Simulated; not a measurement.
# SiSn4: one candidate of a structure search

Where does this trial cell of SiSn4 go when cell and atoms are let free?

Program: an electronic-structure code. Level of theory: DFT PBE, scalar-relativistic, plane waves, PAW. These are calculated values, not measurements.

**1. The starting structure**

It takes space group P6/mmm (No. 191, hexagonal). The conventional cell has a = 5.915 Å, b = 5.915 Å, c = 4.973 Å, α = 90.00°, β = 90.00°, γ = 120.00°. Si (site symmetry 6/mmm) is surrounded by 2 Sn at 2.49 Å. Sn (site symmetry mmm) is surrounded by 6 Sn at 2.96 Å. Around Sn (site symmetry 6/mmm) lie 2 Si at 2.49 Å.

As a file:

```cif
data_structure
_symmetry_space_group_name_H-M 'P6/mmm'
_symmetry_Int_Tables_number 191
_cell_length_a 5.9153
_cell_length_b 5.9153
_cell_length_c 4.9725
_cell_angle_alpha 90.000
_cell_angle_beta 90.000
_cell_angle_gamma 120.000
_cell_volume 150.68
loop_
_atom_site_label
_atom_site_type_symbol
_atom_site_symmetry_multiplicity
_atom_site_Wyckoff_symbol
_atom_site_fract_x
_atom_site_fract_y
_atom_site_fract_z
_atom_site_occupancy
Si1 Si 1 a 0.00000 0.00000 0.00000 1
Sn1 Sn 3 g 0.50000 0.00000 0.50000 1
Sn2 Sn 1 b 0.00000 0.00000 0.50000 1
```

A structure generator made this guess: random cell by space group and Wyckoff sites (P6/mmm, No. 191). Its size is a rough estimate.

**2. The guess as it stands, on a coarse mesh**

File input.yaml:

```yaml
crystal:
  lattice:
    - [5.91533614, 0.0, 0.0]
    - [-2.95766807, 5.12283137, 0.0]
    - [0.0, 0.0, 4.97252333]
  atoms:
    - { symbol: Si, position: [0.0, 0.0, 0.0] }
    - { symbol: Sn, position: [0.5, 0.0, 0.5] }
    - { symbol: Sn, position: [0.0, 0.5, 0.5] }
    - { symbol: Sn, position: [0.5, 0.5, 0.5] }
    - { symbol: Sn, position: [0.0, 0.0, 0.5] }
basis:
  ecutwfc: 420
kpoints:
  mp_grid: { grid: [3, 3, 4] }
hamiltonian:
  xc: pbe
scf:
  occupations: { method: gaussian, width: 0.1 }
  lower_state_search: "off"
output:
  forces: true
  stress: true
  eigenvalues: true
```

Launch:

```
> dft run input.yaml --threads 1 --pin off --max-ram 2560MiB --backend cpu --events-out ev --progress --plain --runs-dir out
```

The log of the run, cut to the lines that bear on the results:

```text
Warning: RAYON_NUM_THREADS=1 ignored (pool sized by the plan → 1); use --threads N
[...]
Pseudopotentials: kind: paw
Pseudopotential: Si, paw, valence charge 4, recommended cutoff 420 eV (normal), Si.paw
Pseudopotential: Sn, paw, valence charge 14, recommended cutoff 420 eV (normal), Sn.paw
Functional definition: PBE
[...]
Crystal: 5 atoms, lattice volume = 150.684 Å³
Basis set: ecut = 420 eV, 2921 PW (Γ), exchange–correlation on 80×80×72 points (8 copies of the dense FFT grid, shifted against one another)
Bands: 36, of which v1, the nominal top of the filled ones, is band 30 counted from 1 (29 counted from 0)
Symmetry: 24 space group operations
Space group: P6/mmm (ITA 191), of the structure as read, at distance tolerance 5.3e-5 Å
k-points: 9 of 36
[...]
SCF iter   1: F=—  HF=-24728.110657 eV  |F-HF|=—  |Δ(HF+E_count)|=         —  Δρ=2.26e-3  dr2=1.12e-2  ethr=1.77e-3  ⟨swp⟩=7.7  Hψ=1488  notcnv=0
[...]
SCF iter   6: F=-24728.110976 eV  HF=-24728.110976 eV  |F-HF|=3.27e-9  |Δ(HF+E_count)|=   5.13e-8  Δρ=2.04e-6  dr2=8.97e-9  ethr=1.67e-10  ⟨swp⟩=9.3  Hψ=1484  notcnv=0
[...]
SCF converged after 6 iterations
Free energy (F): -24728.110976 eV
[...]
E sigma→0 (E₀):  -24728.106403 eV
Entropy (-TS):   -0.009147 eV (-1.829 meV/atom)
Fermi energy:    7.994582 eV
[...]
--- Forces (eV/Å), atoms counted from 1 ---
  atom   1  Si     0.00000000     0.00000000     0.00000000
  atom   2  Sn     0.00000000     0.00000000    -0.00000000
  atom   3  Sn     0.00000000     0.00000000     0.00000000
  atom   4  Sn     0.00000000     0.00000000    -0.00000000
  atom   5  Sn     0.00000000    -0.00000000     0.00000000
[...]
--- Stress (GPa, compression-positive) ---
       11.214680       0.000000       0.000000
        0.000000      11.214680      -0.000000
        0.000000      -0.000000       7.836478
  P = ⅓ Tr σ = 10.0886 GPa (100.886 kbar)
--- Band table (eV; the first three rows and the last of 9) ---
[...]
```

It took 2.4 s on 1 thread of Intel Xeon Platinum 8488C (Sapphire Rapids), shared host; peak memory 0.43 GiB.

The probe gives pressure 10.1 GPa, largest force 0.00 eV/Å, gap on this mesh none (metal). A cheap, loose relaxation comes first.

**3. Coarse relaxation**

input.yaml: that of step 2 with these lines changed.

```diff
@@ -24 +24,6 @@
   eigenvalues: true
+relax:
+  adjacent_minimum: "off"
+  f_tol: 0.04
+  max_steps: 70
+  cell: { stress_tol: 0.4 }
```

Launch:

```
> dft run input.yaml --threads 1 --pin off --max-ram 2560MiB --backend cpu --events-out ev --progress --plain --runs-dir out
```

The log of the run:

```text
Warning: RAYON_NUM_THREADS=1 ignored (pool sized by the plan → 1); use --threads N
Engine: dft, x86_64-unknown-linux-gnu
[... 4 set-up lines as earlier in the session ...]
  parameter kappa = 0.804
  parameter beta = 0.06672455060314922
  exchange = pbe_x(kappa = kappa, mu = beta*pi^2/3)
  correlation = pbe_c(beta = beta)
Crystal: 5 atoms, lattice volume = 150.684 Å³
Basis set: ecut = 420 eV, 2921 PW (Γ), exchange–correlation on 80×80×72 points (8 copies of the dense FFT grid, shifted against one another)
Bands: 36, of which v1, the nominal top of the filled ones, is band 30 counted from 1 (29 counted from 0)
[... 2 set-up lines as earlier in the session ...]
k-points: 9 of 36
Non-local potential: Si, projectors of the file, l = 0: 2, l = 1: 2, l = 2: 2
Non-local potential: Sn, projectors of the file, l = 0: 2, l = 1: 2, l = 2: 2, l = 3: 2
PAW form: soft (Blöchl's): semilocal exchange-correlation on the pseudo side does not see the compensation charge
PAW one-centre angular grid: Si, 110 points (default); XC on 64 Gauss nodes
PAW one-centre angular grid: Sn, 590 points (default); XC on 64 Gauss nodes
Initial density: superposition of atomic densities (neutral atoms: chi_scale 0, normalization atom), corrected by the library's trained network
Initial wavefunctions: pseudopotential atomic-orbital guess
Functional: x = pbe(κ = 0.804, μ = 0.2195149727645171), c = pbe(β = 0.06672455060314922)
SCF iter   1: F=—  HF=-24728.110657 eV  |F-HF|=—  |Δ(HF+E_count)|=         —  Δρ=2.26e-3  dr2=1.12e-2  ethr=1.77e-3  ⟨swp⟩=7.7  Hψ=1488  notcnv=0
preconditioner: auto → LDOS  [insulator: Δε(μ)=0.135 eV  Ē_g=17.947 eV  σ=0.100 eV  W_gap=0.66  n_scr=26 (ndim 8)  ℏωp=23.4 eV  f_vac=0.066  D(μ)=1.75/eV (n_scr^D=8)  ε∞_Penn≈2.7  β→1.0]
SCF iter   2: F=—  HF=-24728.111011 eV  |F-HF|=—  |Δ(HF+E_count)|=   3.55e-4  Δρ=5.48e-4  dr2=6.94e-4  ethr=1.87e-5  ⟨swp⟩=2.3  Hψ=606  notcnv=0  defer=2
SCF iter   3: F=—  HF=-24728.111023 eV  |F-HF|=—  |Δ(HF+E_count)|=   1.20e-5  Δρ=1.75e-4  dr2=1.46e-4  ethr=1.16e-6  ⟨swp⟩=2.1  Hψ=552  notcnv=0  defer=2
SCF iter   4: F=—  HF=-24728.111000 eV  |F-HF|=—  |Δ(HF+E_count)|=   2.38e-5  Δρ=3.37e-5  dr2=3.47e-6  ethr=2.44e-7  ⟨swp⟩=2.0  Hψ=384  notcnv=0  defer=2
SCF iter   5: F=—  HF=-24728.110976 eV  |F-HF|=—  |Δ(HF+E_count)|=   2.35e-5  Δρ=8.91e-6  dr2=1.08e-7  ethr=5.79e-9  ⟨swp⟩=2.0  Hψ=397  notcnv=0  defer=2
SCF iter   6: F=-24728.110976 eV  HF=-24728.110976 eV  |F-HF|=3.24e-9  |Δ(HF+E_count)|=   5.15e-8  Δρ=2.04e-6  dr2=8.93e-9  ethr=1.67e-10  ⟨swp⟩=9.3  Hψ=1487  notcnv=0
SCF 1 converged in 6 iterations: F = -24728.110976 eV  dr2 = 8.93e-9
relax step   1: F+E_penalty+E_count = -24728.11097611 eV  Δ(F+E_penalty+E_count) = +0.000e0 eV  max|allowed force component| = 1.341e-28 eV/Å  Δτ_max = 0.0000 Å  P = +10.089 GPa  Ω = 150.684 Å³  (6 SCF iters, dr2 threshold 1.00e-7 eV, accepted)
Crystal: 5 atoms, lattice volume = 171.058 Å³
Basis set: ecut = 420 eV, 3383 PW (Γ), exchange–correlation on 80×80×72 points (8 copies of the dense FFT grid, shifted against one another)
Initial density: handed on by an earlier stage of this run
Initial wavefunctions: those handed on with the density
iter 1 solved again at ethr=1.44e-4 eV; its pass at ethr=3.10e-3 eV (dr2=8.61e-2 eV) is discarded
SCF iter   1: F=—  HF=-24728.907221 eV  |F-HF|=—  |Δ(HF+E_count)|=         —  Δρ=3.66e-3  dr2=8.99e-2  ethr=1.44e-4  ⟨swp⟩=1.4  Hψ=1965  notcnv=0
preconditioner: auto → LDOS  [insulator: Δε(μ)=0.147 eV  Ē_g=17.596 eV  σ=0.100 eV  W_gap=0.62  n_scr=26 (ndim 8)  ℏωp=22.0 eV  f_vac=0.096  D(μ)=6.16/eV (n_scr^D=46)  ε∞_Penn≈2.6  β→1.0]
SCF iter   2: F=—  HF=-24728.894931 eV  |F-HF|=—  |Δ(HF+E_count)|=   1.23e-2  Δρ=1.19e-3  dr2=3.23e-3  ethr=1.44e-4  ⟨swp⟩=2.3  Hψ=384  notcnv=0
SCF iter   3: F=—  HF=-24728.894775 eV  |F-HF|=—  |Δ(HF+E_count)|=   1.56e-4  Δρ=7.37e-4  dr2=2.13e-3  ethr=5.38e-6  ⟨swp⟩=2.0  Hψ=591  notcnv=0
SCF iter   4: F=—  HF=-24728.894392 eV  |F-HF|=—  |Δ(HF+E_count)|=   3.83e-4  Δρ=1.93e-4  dr2=1.35e-4  ethr=3.55e-6  ⟨swp⟩=2.0  Hψ=532  notcnv=0
SCF iter   5: F=—  HF=-24728.894379 eV  |F-HF|=—  |Δ(HF+E_count)|=   1.25e-5  Δρ=4.80e-5  dr2=5.76e-6  ethr=2.25e-7  ⟨swp⟩=2.0  Hψ=513  notcnv=0
SCF iter   6: F=-24728.894384 eV  HF=-24728.894384 eV  |F-HF|=8.11e-8  |Δ(HF+E_count)|=   4.17e-6  Δρ=1.00e-5  dr2=2.01e-7  ethr=8.33e-10  ⟨swp⟩=6.4  Hψ=1610  notcnv=0
SCF 2 converged in 6 iterations: F = -24728.894384 eV  dr2 = 2.01e-7
relax step   2: F+E_penalty+E_count = -24728.89438370 eV  Δ(F+E_penalty+E_count) = -7.834e-1 eV  max|allowed force component| = 2.451e-29 eV/Å  Δτ_max = 0.0000 Å  P = +2.987 GPa  Ω = 171.058 Å³  energy of the carried Pulay correction = -4.216e-3 eV  (6 SCF iters, dr2 threshold 5.00e-7 eV, accepted)
Crystal: 5 atoms, lattice volume = 181.574 Å³
Basis set: ecut = 420 eV, 3557 PW (Γ), exchange–correlation on 80×80×72 points (8 copies of the dense FFT grid, shifted against one another)
iter 1 solved again at ethr=2.60e-5 eV; its pass at ethr=3.10e-3 eV (dr2=1.56e-2 eV) is discarded
SCF iter   1: F=—  HF=-24729.020940 eV  |F-HF|=—  |Δ(HF+E_count)|=         —  Δρ=1.88e-3  dr2=1.69e-2  ethr=2.60e-5  ⟨swp⟩=2.2  Hψ=1744  notcnv=0
preconditioner: auto → LDOS  [metal: Δε(μ)=0.085 eV  Ē_g=17.521 eV  σ=0.100 eV  W_gap=0.40  n_scr=26 (ndim 8)  ℏωp=21.3 eV  f_vac=0.105  D(μ)=8.91/eV (n_scr^D=70)  β→1.0]
SCF iter   2: F=—  HF=-24729.018351 eV  |F-HF|=—  |Δ(HF+E_count)|=   2.59e-3  Δρ=9.02e-4  dr2=4.19e-3  ethr=2.60e-5  ⟨swp⟩=1.2  Hψ=326  notcnv=0
SCF iter   3: F=—  HF=-24729.017881 eV  |F-HF|=—  |Δ(HF+E_count)|=   4.70e-4  Δρ=3.67e-4  dr2=5.71e-4  ethr=6.99e-6  ⟨swp⟩=2.0  Hψ=370  notcnv=0
SCF iter   4: F=—  HF=-24729.017798 eV  |F-HF|=—  |Δ(HF+E_count)|=   8.26e-5  Δρ=1.43e-4  dr2=3.59e-5  ethr=9.52e-7  ⟨swp⟩=2.0  Hψ=594  notcnv=0
SCF iter   5: F=—  HF=-24729.017789 eV  |F-HF|=—  |Δ(HF+E_count)|=   9.42e-6  Δρ=3.14e-5  dr2=2.47e-6  ethr=5.98e-8  ⟨swp⟩=2.0  Hψ=596  notcnv=0
SCF iter   6: F=-24729.017790 eV  HF=-24729.017790 eV  |F-HF|=1.78e-9  |Δ(HF+E_count)|=   9.70e-7  Δρ=5.93e-6  dr2=1.38e-7  ethr=8.33e-10  ⟨swp⟩=8.1  Hψ=1372  notcnv=0
SCF 3 converged in 6 iterations: F = -24729.017790 eV  dr2 = 1.38e-7
relax step   3: F+E_penalty+E_count = -24729.01778993 eV  Δ(F+E_penalty+E_count) = -1.234e-1 eV  max|allowed force component| = 3.871e-29 eV/Å  Δτ_max = 0.0000 Å  P = +0.940 GPa  Ω = 181.574 Å³  energy of the carried Pulay correction = -6.190e-3 eV  (6 SCF iters, dr2 threshold 5.00e-7 eV, accepted)
Crystal: 5 atoms, lattice volume = 187.269 Å³
Basis set: ecut = 420 eV, 3665 PW (Γ), exchange–correlation on 80×80×72 points (8 copies of the dense FFT grid, shifted against one another)
iter 1 solved again at ethr=1.83e-5 eV; its pass at ethr=3.10e-3 eV (dr2=1.10e-2 eV) is discarded
SCF iter   1: F=—  HF=-24729.039847 eV  |F-HF|=—  |Δ(HF+E_count)|=         —  Δρ=1.32e-3  dr2=1.15e-2  ethr=1.83e-5  ⟨swp⟩=1.8  Hψ=1652  notcnv=0
preconditioner: auto → LDOS  [metal: Δε(μ)=0.070 eV  Ē_g=17.436 eV  σ=0.100 eV  W_gap=0.34  n_scr=26 (ndim 8)  ℏωp=21.0 eV  f_vac=0.112  D(μ)=9.14/eV (n_scr^D=70)  β→1.0]
SCF iter   2: F=—  HF=-24729.038258 eV  |F-HF|=—  |Δ(HF+E_count)|=   1.59e-3  Δρ=6.26e-4  dr2=2.54e-3  ethr=1.83e-5  ⟨swp⟩=1.0  Hψ=324  notcnv=0
SCF iter   3: F=—  HF=-24729.037956 eV  |F-HF|=—  |Δ(HF+E_count)|=   3.02e-4  Δρ=1.86e-4  dr2=1.69e-4  ethr=4.23e-6  ⟨swp⟩=1.9  Hψ=361  notcnv=0
SCF iter   4: F=—  HF=-24729.037964 eV  |F-HF|=—  |Δ(HF+E_count)|=   7.95e-6  Δρ=7.40e-5  dr2=9.27e-6  ethr=2.82e-7  ⟨swp⟩=2.4  Hψ=589  notcnv=0
SCF iter   5: F=—  HF=-24729.037960 eV  |F-HF|=—  |Δ(HF+E_count)|=   4.22e-6  Δρ=1.45e-5  dr2=8.92e-7  ethr=1.54e-8  ⟨swp⟩=2.0  Hψ=589  notcnv=0
SCF iter   6: F=-24729.037960 eV  HF=-24729.037960 eV  |F-HF|=1.11e-7  |Δ(HF+E_count)|=   2.28e-7  Δρ=4.70e-6  dr2=1.55e-7  ethr=8.33e-10  ⟨swp⟩=7.2  Hψ=1311  notcnv=0
SCF 4 converged in 6 iterations: F = -24729.037960 eV  dr2 = 1.55e-7
relax step   4: F+E_penalty+E_count = -24729.03795972 eV  Δ(F+E_penalty+E_count) = -2.017e-2 eV  max|allowed force component| = 2.948e-29 eV/Å  Δτ_max = 0.0000 Å  P = +0.134 GPa  Ω = 187.269 Å³  energy of the carried Pulay correction = -7.207e-3 eV  (6 SCF iters, dr2 threshold 5.00e-7 eV, accepted)
Basis set: ecut = 420 eV, 3665 PW (Γ), exchange–correlation on 90×90×72 points (8 copies of the dense FFT grid, shifted against one another)
Initial wavefunctions: pseudopotential atomic-orbital guess (no wavefunctions were taken with the density)
iter 1 solved again at ethr=2.74e-7 eV; its pass at ethr=3.10e-3 eV (dr2=1.65e-4 eV) is discarded
SCF iter   1: F=—  HF=-24729.044454 eV  |F-HF|=—  |Δ(HF+E_count)|=         —  Δρ=1.18e-4  dr2=5.96e-6  ethr=2.74e-7  ⟨swp⟩=3.6  Hψ=2232  notcnv=0
preconditioner: auto → LDOS  [metal: Δε(μ)=0.076 eV  Ē_g=17.417 eV  σ=0.100 eV  W_gap=0.38  n_scr=26 (ndim 8)  ℏωp=21.0 eV  f_vac=0.112  D(μ)=9.25/eV (n_scr^D=70)  β→1.0]
SCF iter   2: F=—  HF=-24729.044499 eV  |F-HF|=—  |Δ(HF+E_count)|=   4.54e-5  Δρ=4.00e-5  dr2=2.12e-6  ethr=9.93e-9  ⟨swp⟩=2.0  Hψ=596  notcnv=0
SCF iter   3: F=—  HF=-24729.044488 eV  |F-HF|=—  |Δ(HF+E_count)|=   1.10e-5  Δρ=1.14e-5  dr2=4.15e-7  ethr=3.53e-9  ⟨swp⟩=2.0  Hψ=593  notcnv=0
SCF iter   4: F=—  HF=-24729.044488 eV  |F-HF|=—  |Δ(HF+E_count)|=   7.32e-8  Δρ=3.56e-6  dr2=7.37e-8  ethr=6.91e-10  ⟨swp⟩=2.8  Hψ=594  notcnv=0
SCF iter   5: F=—  HF=-24729.044488 eV  |F-HF|=—  |Δ(HF+E_count)|=   9.93e-9  Δρ=9.40e-7  dr2=6.15e-9  ethr=1.23e-10  ⟨swp⟩=2.1  Hψ=596  notcnv=0
SCF iter   6: F=-24729.044488 eV  HF=-24729.044488 eV  |F-HF|=8.73e-11  |Δ(HF+E_count)|=  9.09e-10  Δρ=2.53e-7  dr2=1.52e-10  ethr=5.33e-12  ⟨swp⟩=5.7  Hψ=1142  notcnv=0
SCF 5 converged in 6 iterations: F = -24729.044488 eV  dr2 = 1.52e-10
relax step   5: F+E_penalty+E_count = -24729.04448809 eV  Δ(F+E_penalty+E_count) = -6.528e-3 eV  max|allowed force component| = 7.442e-30 eV/Å  Δτ_max = 0.0000 Å  P = +0.139 GPa  Ω = 187.269 Å³  stress off target by 2.85e-1 GPa  SCF on the basis re-selected at this cell (its energy is not comparable with the rows above)  (6 SCF iters)
basis re-selected at this cell: Δ(F+E_penalty+E_count) = -6.528e-3 eV, ΔP = +0.005 GPa vs the last step (what re-selecting the basis moved, of the pressure what is left beyond the Pulay correction that the steps carried, after the strain that the cell walked since its last selection, with what the two solves' SCF thresholds leave and, on support functions, any second-order correction that the steps lacked; it is no measure of the basis error at this ecutwfc). The dense FFT grid was sized anew with the basis: this SCF ran on 45×45×36 points, the steps before it on 40×40×36, so part of this shift can come from that change (see relax.cell in the input reference). This SCF's stress stands 2.85e-1 GPa from its target on what of the cell is left free (relax.cell.stress_tol is 4.00e-1 GPa) and its largest allowed force component is 7.44e-30 eV/Å (relax.f_tol is 4.00e-2 eV/Å): within both
SCF converged after 6 iterations
Free energy (F): -24729.044488 eV
Harris-Foulkes:  -24729.044488 eV  (|F-HF|=8.73e-11)
Internal energy: -24728.998224 eV  (E = F + TS)
E sigma→0 (E₀):  -24729.021356 eV
Entropy (-TS):   -0.046264 eV (-9.253 meV/atom)
Fermi energy:    5.621622 eV
--- Per-component energies (eV) ---
  E_band       = -604.443507
  E_kinetic    = 777.268382
  E_local      = -5729.439584  (includes V_loc(G=0)·N_el)
  E_nonlocal   = -104.347550
  E_hartree    = 3145.070830
  E_xc         = -1582.258672
  E_vxc        = -425.649602  (∫ρ·V_xc dr)
  E_paw        = -17050.742293  (= ΣΔE_a)
  E_vpaw       = -1412.416962  (= ΣTr[D̂ρ^β])
  E_aug_tail   = 0.000007  (compensation charges beyond the density's cutoff)
  E_ewald      = -4184.549343
  E_smearing   = -0.046264  (= −TS)
  E_closure    = 0.000000  (closes the sum)
  Σ components = -24729.044488   (vs F -24729.044488, Δ=0.00e0)
--- Forces (eV/Å), atoms counted from 1 ---
  atom   1  Si     0.00000000    -0.00000000     0.00000000
  atom   2  Sn     0.00000000     0.00000000     0.00000000
  atom   3  Sn     0.00000000     0.00000000     0.00000000
  atom   4  Sn     0.00000000     0.00000000     0.00000000
  atom   5  Sn    -0.00000000    -0.00000000     0.00000000
  max |Σ_I F_I| component: 4.86e-30 eV/Å
--- Stress (GPa, compression-positive) ---
        0.066179      -0.000000       0.000000
       -0.000000       0.066179      -0.000000
        0.000000      -0.000000       0.284565
  P = ⅓ Tr σ = 0.1390 GPa (1.390 kbar)
--- Band table (eV; the first three rows and the last of 9) ---
  k-point 0: bands = ["-15.9669", "-15.9669", "-15.9634", "-15.9228", "-15.8696", "-15.8644", "-15.8644", "-15.8609", "-15.8609", "-15.7988", "-15.7675", "-15.7675", "-15.7325", "-15.7325", "-15.6701", "-15.6542", "-15.6490", "-15.6490", "-15.6076", "-15.6076", "-4.5897", "-1.5450", "0.4023", "0.4023", "1.7614", "1.7614", "2.1160", "2.1350", "2.1483", "5.5562", "6.6198", "6.6198", "7.7628", "7.7628", "9.3332", "10.2962"]
  k-point 1: bands = ["-15.9669", "-15.9669", "-15.9633", "-15.9222", "-15.8698", "-15.8644", "-15.8644", "-15.8611", "-15.8611", "-15.7989", "-15.7675", "-15.7675", "-15.7323", "-15.7323", "-15.6677", "-15.6542", "-15.6492", "-15.6492", "-15.6076", "-15.6076", "-4.4303", "-1.6318", "0.2762", "0.4457", "0.4457", "1.8944", "1.8944", "2.1858", "4.3184", "5.4971", "5.9679", "5.9679", "7.2026", "7.2026", "10.2666", "10.2666"]
  k-point 2: bands = ["-15.9668", "-15.9668", "-15.9632", "-15.9217", "-15.8699", "-15.8643", "-15.8643", "-15.8612", "-15.8612", "-15.7989", "-15.7676", "-15.7676", "-15.7320", "-15.7320", "-15.6653", "-15.6542", "-15.6493", "-15.6493", "-15.6076", "-15.6076", "-4.2301", "-1.8433", "-0.2853", "0.4910", "0.4910", "2.0500", "2.0500", "2.2243", "4.1571", "5.4306", "5.4306", "6.7761", "6.7761", "8.4836", "8.7648", "9.8558"]
  k-point 8: bands = ["-15.8943", "-15.8722", "-15.8722", "-15.8702", "-15.8702", "-15.8416", "-15.8396", "-15.8360", "-15.8360", "-15.8106", "-15.8106", "-15.7764", "-15.7654", "-15.7654", "-15.7455", "-15.6881", "-15.6845", "-15.6845", "-15.6589", "-15.6589", "-2.8751", "-2.3320", "-2.3320", "-1.7631", "1.1864", "3.9210", "3.9210", "4.0339", "4.0339", "6.8706", "6.8983", "7.1617", "7.1617", "7.6904", "7.6904", "8.9627"]
--- Relaxed structure (4 steps of the walk, 4 accepted, 1 SCFs on fresh bases) ---
  F+E_penalty+E_count = -24729.04448809 eV   max|allowed force component| = 7.442e-30 eV/Å   (the final SCF, on the basis selected at the relaxed cell)
  cell:  # Å, volume = 187.2685 Å³
    - [6.3662364770695286, 7.136356764630302e-35, 4.995449735241211e-34]
    - [-3.1831182385347643, 5.51332251564136, 2.446488131290409e-34]
    - [6.5988254304811006e-34, 4.7991457676226194e-34, 5.33541999341661]
  atoms:
    - { symbol: Si, position: [5.913768582722076e-34, 3.937198165239337e-35, 1.2910480364283753e-36] }
    - { symbol: Sn, position: [0.5, 1.0392480050731214e-35, 0.5] }
    - { symbol: Sn, position: [-2.7755575615628914e-17, 0.49999999999999994, 0.5] }
    - { symbol: Sn, position: [0.5, 0.49999999999999994, 0.5] }
    - { symbol: Sn, position: [1.0905343986409447e-33, -1.481772826828233e-35, 0.5] }
```

Run time: 15 s. Hardware: 1 thread of Intel Xeon Platinum 8488C (Sapphire Rapids), shared host; peak memory 0.48 GiB.

The steps of the relaxation:

```csv
step,energy from step 1 (eV/cell),largest force component (eV/Å),pressure (GPa),volume (Å³)
1,0.0000,0.0000,10.09,150.68
2,-0.7834,0.0000,2.99,171.06
3,-0.9068,0.0000,0.94,181.57
4,-0.9270,0.0000,0.13,187.27
5,-0.9335,0.0000,0.14,187.27
```

Step 1 is the start. Step 5 repeats the geometry before it on a plane-wave basis chosen anew for that cell, so its energy need not be comparable with the rows above.

|  | before | after | change |
| --- | --- | --- | --- |
| a (Å) | 5.915 | 6.366 | +7.6 % |
| b (Å) | 5.915 | 6.366 | +7.6 % |
| c (Å) | 4.973 | 5.335 | +7.3 % |
| volume (Å³/atom) | 30.14 | 37.45 | +24.3 % |
| shortest distance (Å) | 2.486 | 2.668 | +7.3 % |
| space group (0.01 Å) | P6/mmm | P6/mmm | same |

The run keeps the 24 symmetry operations of the start, so it could not have lowered the symmetry.

(Continued in part 2 of 2.)
